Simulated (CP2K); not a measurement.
# UPBE/TZV2P-MOLOPT-PBE-GTH (core potential) run of InHCl (SMILES [Cl][InH])

What is the vertical doublet–quartet gap of InHCl at UPBE/TZV2P-MOLOPT-PBE-GTH (core potential)? 

The calculation is run with CP2K 2026.2.

1 further run of the same task is left out (set aside as unsound or not needed).

### Step 1. Starting point

The species is InHCl (3 atoms), meant as a doublet with charge 0. As SMILES, `[Cl][InH]`. The coordinates come from a PBE0-D4/def2-TZVP relaxation.

Bond lengths: Cl1–In2 2.365 Å, In2–H3 1.773 Å. Angles: Cl1–In2–H3 115.3°.

### Step 2. The energy at UPBE/TZV2P-MOLOPT-PBE-GTH (core potential)

Input file qs.inp:

```
&GLOBAL
   PROJECT_NAME qs
   RUN_TYPE ENERGY
   PRINT_LEVEL MEDIUM
&END GLOBAL

&FORCE_EVAL
   METHOD QS
   &DFT
      BASIS_SET_FILE_NAME BASIS_MOLOPT_UZH
      POTENTIAL_FILE_NAME POTENTIAL_UZH
      MULTIPLICITY 2
      UNRESTRICTED_KOHN_SHAM T
      &QS
         METHOD GPW
         EPS_DEFAULT 1.0E-10
      &END QS
      &MGRID
         CUTOFF 400
         REL_CUTOFF 50
         NGRIDS 4
      &END MGRID
      &POISSON
         PERIODIC NONE
         POISSON_SOLVER MULTIPOLE
      &END POISSON
      &SCF
         SCF_GUESS ATOMIC
         EPS_SCF 1.0E-05
         MAX_SCF 40
         &OT
            MINIMIZER DIIS
            PRECONDITIONER FULL_ALL
         &END OT
         &OUTER_SCF
            EPS_SCF 1.0E-05
            MAX_SCF 2
         &END OUTER_SCF
      &END SCF
      &XC
         &XC_FUNCTIONAL PBE
         &END XC_FUNCTIONAL
      &END XC
      &PRINT
         &MOMENTS
            PERIODIC F
            REFERENCE COM
            MAX_MOMENT 1
         &END MOMENTS
         &MO_CUBES
            NLUMO 2
            NHOMO -1
            WRITE_CUBE F
         &END MO_CUBES
         &HIRSHFELD OFF
         &END HIRSHFELD
      &END PRINT
   &END DFT
   &SUBSYS
      &CELL
         ABC 9.9 8.5 8.4
         PERIODIC NONE
      &END CELL
      &COORD
         Cl    -1.649800     0.396800    -0.867400
         In     0.409500     0.542400     0.286100
         H      1.229400    -1.003900     0.568100
      &END COORD
      &TOPOLOGY
         &CENTER_COORDINATES
         &END CENTER_COORDINATES
      &END TOPOLOGY
      &KIND Cl
         BASIS_SET TZV2P-MOLOPT-PBE-GTH-q7
         POTENTIAL GTH-PBE-q7
      &END KIND
      &KIND In
         BASIS_SET TZV2P-MOLOPT-PBE-GTH-q13
         POTENTIAL GTH-PBE-q13
      &END KIND
      &KIND H
         BASIS_SET TZV2P-MOLOPT-PBE-GTH-q1
         POTENTIAL GTH-PBE-q1
      &END KIND
   &END SUBSYS
&END FORCE_EVAL
```

Launch:

```
$ OMP_NUM_THREADS=1 cp2k.psmp -i qs.inp -o qs.out
```

What it wrote (excerpt; [...] marks lines left out):

```text
CP2K| version string:                                       CP2K version 2026.2
[...]
 GLOBAL| Method name                                                        CP2K
[...]
 GLOBAL| Run type                                                         ENERGY
[...]
 DFT| Spin unrestricted (spin-polarized) Kohn-Sham calculation               UKS
 DFT| Multiplicity                                                             2
[...]
 DFT| Charge                                                                   0
[...]
 FUNCTIONAL| PBE:
 QS| Method:                                                                 GPW
[...]
 QS| Density cutoff [a.u.]:                                                200.0
[...]
 QS| Relative density cutoff [a.u.]:                                        25.0
[...]
                             - Atoms:                                          3
[...]
                             - Spherical basis functions:                     84
[...]
 Number of electrons:                                                         11
[...]
     1 OT DIIS     0.15E+00    2.2     0.10268110       -69.9756451598 -7.00E+01
[...]
    22 OT DIIS     0.15E+00    2.4     0.00000757       -71.8501158595 -7.63E-08
  *** SCF run converged in    22 steps ***
[...]
  Overlap energy of the core charge distribution:               0.00000001361285
  Self energy of the core charge distribution:               -125.07023955167794
  Core Hamiltonian energy:                                     36.29884694375505
  Hartree energy:                                              27.54776626586824
  Exchange-correlation energy:                                -10.62648953108864
  Total energy:                                               -71.85011585953043
[...]
                     Mulliken Population Analysis
 #  Atom  Element  Kind  Atomic population (alpha,beta) Net charge  Spin moment
       1     Cl       1         3.746820     3.651272    -0.398093     0.095548
       2     In       2         6.574420     5.936190     0.489390     0.638230
       3     H        3         0.678760     0.412537    -0.091297     0.266222
 # Total charge and spin       11.000000    10.000000     0.000000     1.000000
[...]
  Dipole moment [Debye]
    X=  0.2279532E+01 Y=  0.4134924E+00 Z=  0.1335081E+01  Total=      2.6738891
[...]
 HOMO - LUMO gap [eV] :    2.982827
 ENERGY| Total FORCE_EVAL ( QS ) energy [hartree]            -71.850115859530433
[...]
```

Run time: 56 s. Hardware: 1 thread of Arm Neoverse N1, shared host; peak memory 0.77 GiB.

### Step 3. The quartet, same level

Input file molecule.xyz:

```xyz
3

Cl    -1.649800     0.396800    -0.867400
In     0.409500     0.542400     0.286100
H      1.229400    -1.003900     0.568100
```

Input file molecule.inp:

```
&GLOBAL
    PROJECT_NAME molecule
    RUN_TYPE ENERGY
    PRINT_LEVEL MEDIUM
&END GLOBAL

&FORCE_EVAL
    METHOD QS
    &DFT
        BASIS_SET_FILE_NAME BASIS_MOLOPT_UZH
        POTENTIAL_FILE_NAME POTENTIAL_UZH
        MULTIPLICITY 4
        UKS T
        &QS
            METHOD GPW
            EPS_DEFAULT 1.0E-10
        &END QS
        &MGRID
            CUTOFF 400
            REL_CUTOFF 50
            NGRIDS 4
        &END MGRID
        &POISSON
            PERIODIC NONE
            POISSON_SOLVER MULTIPOLE
        &END POISSON
        &SCF
            SCF_GUESS ATOMIC
            EPS_SCF 1.0E-05
            MAX_SCF 40
            &OT
                MINIMIZER DIIS
                PRECONDITIONER FULL_ALL
            &END OT
            &OUTER_SCF
                EPS_SCF 1.0E-05
                MAX_SCF 2
            &END OUTER_SCF
        &END SCF
        &XC
            &XC_FUNCTIONAL PBE
            &END XC_FUNCTIONAL
        &END XC
        &PRINT
            &MOMENTS
                PERIODIC F
                REFERENCE COM
                MAX_MOMENT 1
            &END MOMENTS
            &MO_CUBES
                NLUMO 2
                NHOMO -1
                WRITE_CUBE F
            &END MO_CUBES
            &HIRSHFELD OFF
            &END HIRSHFELD
        &END PRINT
    &END DFT
    &SUBSYS
        &CELL
            ABC 9.9 8.5 8.4
            PERIODIC NONE
        &END CELL
        &TOPOLOGY
            COORD_FILE_NAME molecule.xyz
            COORD_FILE_FORMAT XYZ
            &CENTER_COORDINATES
            &END CENTER_COORDINATES
        &END TOPOLOGY
        &KIND Cl
            BASIS_SET TZV2P-MOLOPT-PBE-GTH-q7
            POTENTIAL GTH-PBE-q7
        &END KIND
        &KIND In
            BASIS_SET TZV2P-MOLOPT-PBE-GTH-q13
            POTENTIAL GTH-PBE-q13
        &END KIND
        &KIND H
            BASIS_SET TZV2P-MOLOPT-PBE-GTH-q1
            POTENTIAL GTH-PBE-q1
        &END KIND
    &END SUBSYS
&END FORCE_EVAL
```

Launch:

```
$ OMP_NUM_THREADS=1 cp2k.psmp -i molecule.inp > molecule.out 2>&1
```

What it wrote (excerpt; [...] marks lines left out):

```text
CP2K| version string:                                       CP2K version 2026.2
[...]
 GLOBAL| Method name                                                        CP2K
[...]
 GLOBAL| Run type                                                         ENERGY
[...]
 DFT| Spin unrestricted (spin-polarized) Kohn-Sham calculation               UKS
 DFT| Multiplicity                                                             4
[...]
 DFT| Charge                                                                   0
[...]
 FUNCTIONAL| PBE:
 QS| Method:                                                                 GPW
[...]
 QS| Density cutoff [a.u.]:                                                200.0
[...]
 QS| Relative density cutoff [a.u.]:                                        25.0
[...]
                             - Atoms:                                          3
[...]
                             - Spherical basis functions:                     84
[...]
 Number of electrons:                                                         12
[...]
     1 OT DIIS     0.15E+00    2.2     0.08156340       -70.4223566007 -7.04E+01
[...]
    35 OT DIIS     0.15E+00    2.4     0.00000882       -71.6747286154 -1.85E-07
  *** SCF run converged in    35 steps ***
[...]
  Overlap energy of the core charge distribution:               0.00000001361285
  Self energy of the core charge distribution:               -125.07023955167794
  Core Hamiltonian energy:                                     36.30140903187711
  Hartree energy:                                              27.66952494023075
  Exchange-correlation energy:                                -10.57542304947925
  Total energy:                                               -71.67472861543648
[...]
                     Mulliken Population Analysis
 #  Atom  Element  Kind  Atomic population (alpha,beta) Net charge  Spin moment
       1     Cl       1         3.868933     3.280163    -0.149096     0.588770
       2     In       2         7.352976     5.530155     0.116870     1.822821
       3     H        3         0.778092     0.189682     0.032226     0.588409
 # Total charge and spin       12.000000     9.000000     0.000000     3.000000
[...]
  Dipole moment [Debye]
    X=  0.2086764E+00 Y= -0.4595478E+00 Z=  0.6945730E-01  Total=      0.5094648
[...]
 HOMO - LUMO gap [eV] :    0.401695
 ENERGY| Total FORCE_EVAL ( QS ) energy [hartree]            -71.674728615436479
[...]
```

Wall time 87 s (1 thread of Arm Neoverse N1, shared host); peak memory 0.77 GiB.

### Step 4. Results

At UPBE/TZV2P-MOLOPT-PBE-GTH (core potential):

| quantity | value |
| --- | --- |
| doublet: total energy | -71.85012 Eh |
| doublet: dipole moment | 2.67 D |
| doublet: HOMO energy (highest over α and β) | -5.23 eV |
| doublet: LUMO energy (lowest over α and β) | -4.16 eV |
| doublet: ⟨S²⟩ | 0.754 |
| quartet: total energy | -71.67473 Eh |
| quartet: dipole moment | 0.51 D |
| quartet: HOMO energy (highest over α and β) | -3.05 eV |
| quartet: ⟨S²⟩ | 3.757 |
| vertical energy of the quartet above the doublet | 4.773 eV |

At this shape the quartet lies 4.77 eV (460 kJ/mol) above the doublet.
